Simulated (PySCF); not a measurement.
# CoBr₅ (-3): ligand-field states

Aim: compute the ligand-field states of CoBr₅ (-3).

Computed with PySCF 2.14.0 and routines of our own; the level stands in each step. Atoms count from 0.

## (1) The starting structure

6 atoms, charge -3, states of the metal's open shell are computed; geometry from: model geometry, bond lengths from ionic radii.

## (2) Ligand-field states: state-averaged CASSCF in water

The job: settings as JSON, then the geometry in Å.

```
{"job": {"kind": "lf", "basis": {"metal": "x2c-TZVPall", "ligand": "x2c-SVPall"}, "nevpt": true, "solvent": "water"}, "charge": -3, "metal": "Co", "open_shell": "d7"}
Co     0.000000     0.000000     0.000000
Br     0.000000     0.000000     2.545000
Br     2.506336     0.000000    -0.441935
Br    -2.506336     0.000000    -0.441935
Br     0.000000     2.506336    -0.441935
Br    -0.000000    -2.506336    -0.441935
```

With the program's defaults for keys left out, this is: state-averaged CASSCF of the metal d shell, SC-NEVPT2 on the averaged canonical orbitals, state-interaction spin-orbit coupling.

The run is started by

```
$ OMP_NUM_THREADS=1 python lf_run.py task.json out
```

One launch serves the whole session: the jobs run in the order shown.

Output:

```text
basis functions 208, electrons 205, active (7e, 5o)
stage 1: DIIS on the effective Fock matrix, level shift 0.30
cycle   1  E = -14403.0418418004  dE = -1.440e+04  max|g| = 3.824e+00
cycle   2  E = -14408.6806585455  dE = -5.639e+00  max|g| = 2.434e+00
cycle   3  E = -14404.9656499301  dE =  3.715e+00  max|g| = 3.360e+00
cycle   4  E = -14411.4302279087  dE = -6.465e+00  max|g| = 7.750e-01
cycle   5  E = -14412.3147506529  dE = -8.845e-01  max|g| = 2.918e-01
cycle   6  E = -14412.3749286749  dE = -6.018e-02  max|g| = 7.416e-02
cycle   7  E = -14412.3894225509  dE = -1.449e-02  max|g| = 1.030e-01
cycle   8  E = -14412.3650512675  dE =  2.437e-02  max|g| = 1.050e-01
cycle   9  E = -14412.3637056420  dE =  1.346e-03  max|g| = 9.945e-02
cycle  10  E = -14412.3866833333  dE = -2.298e-02  max|g| = 7.464e-02
cycle  11  E = -14412.3540714020  dE =  3.261e-02  max|g| = 1.416e-01
cycle  12  E = -14412.1026413706  dE =  2.514e-01  max|g| = 3.330e-01
cycle  13  E = -14411.5544045557  dE =  5.482e-01  max|g| = 7.035e-01
cycle  14  E = -14410.7947333257  dE =  7.597e-01  max|g| = 1.197e+00
cycle  15  E = -14410.1095486559  dE =  6.852e-01  max|g| = 1.550e+00
stage 2: quasi-Newton rotations from the point of smallest gradient
cycle  17  E = -14412.4040777111  dE = -2.915e-02  max|g| = 2.869e-02
cycle  18  E = -14412.4058099506  dE = -1.732e-03  max|g| = 5.740e-03
cycle  19  E = -14412.4059569721  dE = -1.470e-04  max|g| = 1.913e-03
cycle  20  E = -14412.4059742879  dE = -1.732e-05  max|g| = 1.051e-03
cycle  21  E = -14412.4059756029  dE = -1.315e-06  max|g| = 2.316e-04
cycle  22  E = -14412.4059757099  dE = -1.070e-07  max|g| = 1.449e-04
cycle  23  E = -14412.4059757279  dE = -1.810e-08  max|g| = 1.005e-04
cycle  24  E = -14412.4059757313  dE = -3.365e-09  max|g| = 1.213e-05
cycle  25  E = -14412.4059757316  dE = -2.401e-10  max|g| = 2.171e-06
converged average energy = -14412.4059757316

 mult deg   label        CASSCF/cm-1   NEVPT2/cm-1
   4   2   4E                  0.0           0.0
   4   1   4A2               214.1         382.9
   4   1   4B2              1230.0        1876.5
   4   2   4E               3586.4        5328.8
   4   1   4B1              6011.0        9076.6
   2   1   2A1             16117.3       12461.8
   2   2   2E              17996.4       15910.1
   2   1   2B1             18846.4       16949.2
   4   2   4E              19331.4       17349.7
   2   1   2A2             18885.8       17763.2
   2   1   2B2             19090.7       18205.7
   2   2   2E              19640.2       18587.5
   2   1   2A1             20592.4       20364.8
   2   2   2E              23035.2       20382.2
   4   1   4A2             21890.3       20747.4
   2   1   2A2             24108.8       21192.5
   2   1   2A2             25535.6       24074.2
   2   2   2E              26025.0       24938.5
   2   1   2B2             26938.5       26069.1
   2   2   2E              26902.7       26267.0
   2   1   2B1             26902.1       26753.3
   2   1   2A1             26980.7       27613.8
   2   1   2B1             28959.2       27650.5
   2   1   2A1             29057.9       28232.0
   2   2   2E              29279.9       28267.2
   2   2   2E              28540.2       28538.9
   2   1   2B2             29632.6       28620.5
   2   1   2A2             29053.9       29485.4
   2   1   2B2             43315.4       38526.8
   2   2   2E              43294.2       38973.8
   2   2   2E              44586.7       40697.4
   2   1   2A2             44541.4       40700.2
   2   1   2B1             44773.3       41037.4
   2   1   2B2             66671.6       58609.9
   2   1   2B1             66985.0       58932.4
   2   2   2E              68597.6       60958.5
   2   1   2A1             69804.8       62595.1

spin-orbit levels / cm-1
      0.00  x2  4E 0.71 4A2 0.28
    236.25  x2  4E 0.72 4A2 0.23 4B2 0.05
    336.13  x2  4E 0.97
    603.25  x2  4E 0.92 4A2 0.05
   1128.29  x2  4A2 0.72 4E 0.26
   1174.99  x2  4A2 0.70 4E 0.26
   2453.58  x2  4B2 0.95 4E 0.04
   2600.17  x2  4B2 0.90 4E 0.09
   5613.16  x2  4E 0.98
   5747.77  x2  4E 0.98
   5911.26  x2  4E 0.97
   6169.89  x2  4E 0.98
   9666.73  x2  4B1 0.98
   9692.56  x2  4B1 0.97
  12960.21  x2  2A1 0.98
  16341.39  x2  2E 0.92 2B1 0.04
  16515.42  x2  2E 0.96
  17470.37  x2  2B1 0.83 4E 0.11 2E 0.04
  17667.06  x2  4E 0.89 2B1 0.10
  17732.87  x2  4E 0.97
  17839.67  x2  4E 0.96
  18012.92  x2  4E 0.90 2A2 0.07
  18185.74  x2  2A2 0.81 2E 0.08 4E 0.08
  18727.55  x2  2B2 0.77 2E 0.18
  19178.94  x2  2E 0.89 2A2 0.08
  19272.39  x2  2E 0.80 2B2 0.18
  20516.92  x2  2E 0.79 4A2 0.18
  20740.75  x2  2A1 0.75 2E 0.20
  21164.36  x2  4A2 0.72 2E 0.18 2A1 0.09
  21374.37  x2  4A2 0.80 2E 0.18
```

It took 43 s on 1 thread of Arm Neoverse V2, shared host; peak memory 0.65 GiB.

In short:

| quantity | value |
| --- | --- |
| spin-orbit constant ζ | 493 cm⁻¹ |

Powder susceptibility:

| T (K) | χT (cm³ K/mol) | μ(eff) |
| --- | --- | --- |
| 2 | 2.064 | 4.06 |
| 5 | 2.104 | 4.10 |
| 10 | 2.171 | 4.17 |
| 20 | 2.304 | 4.29 |
| 30 | 2.438 | 4.42 |
| 50 | 2.702 | 4.65 |
| 75 | 3.009 | 4.91 |
| 100 | 3.262 | 5.11 |
| 150 | 3.589 | 5.36 |
| 200 | 3.749 | 5.48 |
| 250 | 3.824 | 5.53 |
| 300 | 3.857 | 5.55 |

## (3) Ligand-field states: state-averaged CASSCF (apical angle at 90°) in water

The job: settings as JSON, then the geometry in Å.

```
{"job": {"kind": "lf", "basis": {"metal": "x2c-TZVPall", "ligand": "x2c-SVPall"}, "nevpt": true, "solvent": "water", "reuse": true}, "charge": -3, "metal": "Co", "open_shell": "d7"}
Co     0.000000     0.000000     0.000000
Br     0.000000     0.000000     2.545000
Br     2.545000     0.000000     0.000000
Br    -2.545000     0.000000     0.000000
Br     0.000000     2.545000     0.000000
Br    -0.000000    -2.545000     0.000000
```

With the program's defaults for keys left out, this is: state-averaged CASSCF of the metal d shell, SC-NEVPT2 on the averaged canonical orbitals, state-interaction spin-orbit coupling.

Output:

```text
basis functions 208, electrons 205, active (7e, 5o)
start from the orbitals of the previous structure
stage 1: DIIS on the effective Fock matrix, level shift 0.30
cycle   1  E = -14409.0306260094  dE = -1.441e+04  max|g| = 2.846e+00
cycle   2  E = -14411.9286558126  dE = -2.898e+00  max|g| = 5.530e-01
cycle   3  E = -14412.2557268081  dE = -3.271e-01  max|g| = 1.785e-01
cycle   4  E = -14412.2050968832  dE =  5.063e-02  max|g| = 2.160e-01
cycle   5  E = -14412.2015565862  dE =  3.540e-03  max|g| = 2.256e-01
cycle   6  E = -14412.2779585575  dE = -7.640e-02  max|g| = 1.488e-01
cycle   7  E = -14412.3395712421  dE = -6.161e-02  max|g| = 9.265e-02
cycle   8  E = -14412.2669809237  dE =  7.259e-02  max|g| = 2.048e-01
cycle   9  E = -14411.7960342439  dE =  4.709e-01  max|g| = 4.852e-01
cycle  10  E = -14410.9529480113  dE =  8.431e-01  max|g| = 9.121e-01
cycle  11  E = -14410.3198094871  dE =  6.331e-01  max|g| = 1.173e+00
cycle  12  E = -14409.9387463385  dE =  3.811e-01  max|g| = 1.397e+00
cycle  13  E = -14409.7846341646  dE =  1.541e-01  max|g| = 1.481e+00
cycle  14  E = -14409.6522245970  dE =  1.324e-01  max|g| = 1.604e+00
cycle  15  E = -14409.5389292465  dE =  1.133e-01  max|g| = 1.672e+00
stage 2: quasi-Newton rotations from the point of smallest gradient
cycle  17  E = -14412.3808204886  dE = -4.125e-02  max|g| = 8.181e-02
cycle  18  E = -14412.3828614091  dE = -2.041e-03  max|g| = 4.270e-02
cycle  19  E = -14412.3835297306  dE = -6.683e-04  max|g| = 2.672e-03
cycle  20  E = -14412.3835466536  dE = -1.692e-05  max|g| = 8.476e-04
cycle  21  E = -14412.3835493760  dE = -2.722e-06  max|g| = 1.889e-04
cycle  22  E = -14412.3835494793  dE = -1.033e-07  max|g| = 6.171e-05
cycle  23  E = -14412.3835494885  dE = -9.264e-09  max|g| = 1.951e-05
cycle  24  E = -14412.3835494894  dE = -8.695e-10  max|g| = 6.515e-06
converged average energy = -14412.3835494894

 mult deg   label        CASSCF/cm-1   NEVPT2/cm-1
   4   1   4A2                 0.0           0.0
   4   2   4E                110.4         157.9
   4   1   4B2              1780.3        2777.3
   4   2   4E               3832.6        5674.6
   4   1   4B1              6757.4       10246.8
   2   1   2A1             15702.8       11702.2
   2   2   2E              18024.2       15933.3
   2   1   2B1             18636.6       16394.4
   2   1   2A2             18755.0       17487.4
   4   2   4E              19469.0       17627.5
   2   1   2B2             19263.6       18481.5
   2   2   2E              19811.2       18783.4
   2   2   2E              23059.2       20551.3
   2   1   2A2             24137.7       20982.8
   2   1   2A1             21065.5       21156.1
   4   1   4A2             22556.7       21732.1
   2   1   2A2             25731.3       24708.8
   2   2   2E              26232.6       25131.8
   2   1   2B2             27000.3       26017.8
   2   2   2E              27158.2       26773.6
   2   1   2B1             27393.3       27520.8
   2   1   2A1             27408.2       28139.1
   2   1   2B1             29540.3       28665.6
   2   1   2A1             29357.3       28921.8
   2   2   2E              29766.1       29025.5
   2   2   2E              28971.6       29210.2
   2   1   2B2             30203.5       29506.3
   2   1   2A2             29794.1       30650.0
   2   1   2B2             43541.1       38893.9
   2   2   2E              43460.4       39334.1
   2   2   2E              44976.7       41330.4
   2   1   2A2             45028.5       41489.1
   2   1   2B1             45155.4       41661.7
   2   1   2B2             66929.0       59248.0
   2   1   2B1             67088.1       59254.7
   2   2   2E              68958.4       61551.5
   2   1   2A1             70490.2       63626.7

spin-orbit levels / cm-1
      0.00  x2  4A2 0.51 4E 0.48
    244.18  x2  4A2 0.58 4E 0.41
    553.61  x2  4E 0.98
    799.44  x2  4E 0.91 4A2 0.05 4B2 0.03
   1051.07  x2  4E 0.62 4A2 0.36
   1081.55  x2  4E 0.51 4A2 0.47
   3379.94  x2  4B2 0.97
   3498.51  x2  4B2 0.95 4E 0.05
   5998.43  x2  4E 0.99
   6141.25  x2  4E 0.98
   6316.80  x2  4E 0.98
   6570.99  x2  4E 0.99
  10874.90  x2  4B1 0.98
  10892.66  x2  4B1 0.98
  12264.22  x2  2A1 0.98
  16372.30  x2  2E 0.84 2B1 0.13
  16589.88  x2  2E 0.96
  17038.52  x2  2B1 0.85 2E 0.13
  17976.82  x2  2A2 0.91 2E 0.04
  17980.14  x2  4E 0.99
  18059.87  x2  4E 0.97
  18153.38  x2  4E 0.95
  18347.77  x2  4E 0.96
  19033.17  x2  2B2 0.74 2E 0.22
  19414.52  x2  2E 0.94 2A2 0.04
  19518.40  x2  2E 0.76 2B2 0.22
  20826.30  x2  2E 0.92 4A2 0.05
  21290.73  x2  2E 0.54 2A1 0.35 2A2 0.06
  21677.62  x2  2A2 0.70 2E 0.17 4E 0.04
  21990.30  x2  2A1 0.53 2A2 0.18 2E 0.15
```

Wall time 37 s (1 thread of Arm Neoverse V2, shared host); peak memory 0.64 GiB.

Warnings kept with the result: spin Hamiltonian not valid, low-lying orbital states.

Key values:

| quantity | value |
| --- | --- |
| spin-orbit constant ζ | 494 cm⁻¹ |

Powder susceptibility:

| T (K) | χT (cm³ K/mol) | μ(eff) |
| --- | --- | --- |
| 2 | 2.232 | 4.22 |
| 20 | 2.454 | 4.43 |
| 100 | 3.332 | 5.16 |
| 300 | 3.942 | 5.61 |

## (4) Ligand-field states: state-averaged CASSCF (apical angle at 95°) in water

The job: settings as JSON, then the geometry in Å.

```
{"job": {"kind": "lf", "basis": {"metal": "x2c-TZVPall", "ligand": "x2c-SVPall"}, "nevpt": true, "solvent": "water", "reuse": true}, "charge": -3, "metal": "Co", "open_shell": "d7"}
Co     0.000000     0.000000     0.000000
Br     0.000000     0.000000     2.545000
Br     2.535316     0.000000    -0.221811
Br    -2.535316     0.000000    -0.221811
Br     0.000000     2.535316    -0.221811
Br    -0.000000    -2.535316    -0.221811
```

With the program's defaults for keys left out, this is: state-averaged CASSCF of the metal d shell, SC-NEVPT2 on the averaged canonical orbitals, state-interaction spin-orbit coupling.

Output:

```text
basis functions 208, electrons 205, active (7e, 5o)
start from the orbitals of the previous structure
stage 1: DIIS on the effective Fock matrix, level shift 0.30
cycle   1  E = -14411.1801871677  dE = -1.441e+04  max|g| = 1.380e+00
cycle   2  E = -14412.2572099044  dE = -1.077e+00  max|g| = 3.498e-01
cycle   3  E = -14412.2711065719  dE = -1.390e-02  max|g| = 1.853e-01
cycle   4  E = -14412.3710129131  dE = -9.991e-02  max|g| = 1.902e-01
cycle   5  E = -14412.2677137023  dE =  1.033e-01  max|g| = 1.875e-01
cycle   6  E = -14412.2815673031  dE = -1.385e-02  max|g| = 1.991e-01
cycle   7  E = -14412.3320058867  dE = -5.044e-02  max|g| = 1.293e-01
cycle   8  E = -14412.3825667306  dE = -5.056e-02  max|g| = 9.359e-02
cycle   9  E = -14412.3922475539  dE = -9.681e-03  max|g| = 8.485e-02
cycle  10  E = -14412.3814666905  dE =  1.078e-02  max|g| = 5.864e-02
cycle  11  E = -14412.1569720527  dE =  2.245e-01  max|g| = 3.020e-01
cycle  12  E = -14411.4487900780  dE =  7.082e-01  max|g| = 6.934e-01
cycle  13  E = -14410.5595900089  dE =  8.892e-01  max|g| = 1.149e+00
cycle  14  E = -14409.8901485327  dE =  6.694e-01  max|g| = 1.474e+00
cycle  15  E = -14409.5302371379  dE =  3.599e-01  max|g| = 1.712e+00
stage 2: quasi-Newton rotations from the point of smallest gradient
cycle  17  E = -14412.3989736147  dE = -1.751e-02  max|g| = 1.492e-02
cycle  18  E = -14412.3994211247  dE = -4.475e-04  max|g| = 3.744e-03
cycle  19  E = -14412.3994414891  dE = -2.036e-05  max|g| = 1.184e-03
cycle  20  E = -14412.3994431189  dE = -1.630e-06  max|g| = 1.103e-03
cycle  21  E = -14412.3994435255  dE = -4.067e-07  max|g| = 2.712e-04
cycle  22  E = -14412.3994435713  dE = -4.573e-08  max|g| = 7.962e-05
cycle  23  E = -14412.3994435752  dE = -3.944e-09  max|g| = 1.283e-05
cycle  24  E = -14412.3994435755  dE = -3.110e-10  max|g| = 2.706e-06
converged average energy = -14412.3994435755

 mult deg   label        CASSCF/cm-1   NEVPT2/cm-1
   4   2   4E                  0.0           0.0
   4   1   4A2                26.7          82.6
   4   1   4B2              1478.3        2281.8
   4   2   4E               3677.0        5443.9
   4   1   4B1              6389.6        9652.0
   2   1   2A1             15805.3       11932.1
   2   2   2E              17944.0       15816.3
   2   1   2B1             18681.6       16572.5
   4   2   4E              19349.5       17417.6
   2   1   2A2             18753.4       17528.6
   2   1   2B2             19135.3       18279.4
   2   2   2E              19684.6       18615.2
   2   2   2E              22976.8       20384.6
   2   1   2A1             20809.8       20724.4
   2   1   2A2             24073.2       20991.7
   4   1   4A2             22239.0       21231.0
   2   1   2A2             25580.4       24324.9
   2   2   2E              26092.8       24958.7
   2   1   2B2             26936.4       25964.3
   2   2   2E              27010.1       26488.1
   2   1   2B1             27133.1       27098.9
   2   1   2A1             27185.0       27868.5
   2   1   2B1             29239.9       28128.6
   2   1   2A1             29163.2       28495.0
   2   2   2E              29492.2       28553.7
   2   2   2E              28753.7       28887.4
   2   1   2B2             29911.3       29036.7
   2   1   2A2             29436.8       30065.2
   2   1   2B2             43392.8       38644.6
   2   2   2E              43335.6       39088.7
   2   2   2E              44768.6       40976.8
   2   1   2A2             44777.8       41065.5
   2   1   2B1             44947.6       41309.0
   2   1   2B2             66763.4       58874.3
   2   1   2B1             66979.0       59005.3
   2   2   2E              68770.5       61215.0
   2   1   2A1             70170.6       63101.4

spin-orbit levels / cm-1
      0.00  x2  4E 0.59 4A2 0.40
    250.27  x2  4E 0.56 4A2 0.41
    442.31  x2  4E 0.97
    694.61  x2  4E 0.91 4A2 0.05 4B2 0.03
   1045.50  x2  4A2 0.53 4E 0.45
   1092.49  x2  4A2 0.58 4E 0.39
   2942.51  x2  4B2 0.96
   3071.84  x2  4B2 0.93 4E 0.07
   5819.64  x2  4E 0.99
   5959.83  x2  4E 0.98
   6131.61  x2  4E 0.98
   6387.99  x2  4E 0.99
  10333.89  x2  4B1 0.98
  10354.76  x2  4B1 0.98
  12537.47  x2  2A1 0.98
  16331.46  x2  2E 0.90 2B1 0.06
  16522.97  x2  2E 0.96
  17229.74  x2  2B1 0.90 2E 0.06
  17821.20  x2  4E 0.99
  17899.32  x2  4E 0.97
  17995.69  x2  4E 0.90 2A2 0.06
  18047.79  x2  2A2 0.78 4E 0.15 2E 0.05
  18200.24  x2  4E 0.89 2A2 0.07
  18887.78  x2  2B2 0.75 2E 0.20
  19299.04  x2  2E 0.92 2A2 0.06
  19398.38  x2  2E 0.78 2B2 0.20
  20684.69  x2  2E 0.89 4A2 0.08
  21066.72  x2  2A1 0.54 2E 0.40
  21560.22  x2  2E 0.33 2A1 0.24 4A2 0.24
  21808.81  x2  2A2 0.72 4A2 0.16 2A1 0.08
```

It took 37 s on 1 thread of Arm Neoverse V2, shared host; peak memory 0.66 GiB.

Key values:

| quantity | value |
| --- | --- |
| spin-orbit constant ζ | 494 cm⁻¹ |

Powder susceptibility:

| T (K) | χT (cm³ K/mol) | μ(eff) |
| --- | --- | --- |
| 2 | 2.178 | 4.17 |
| 20 | 2.403 | 4.38 |
| 100 | 3.310 | 5.14 |
| 300 | 3.939 | 5.61 |

[end of part 1 of 2]
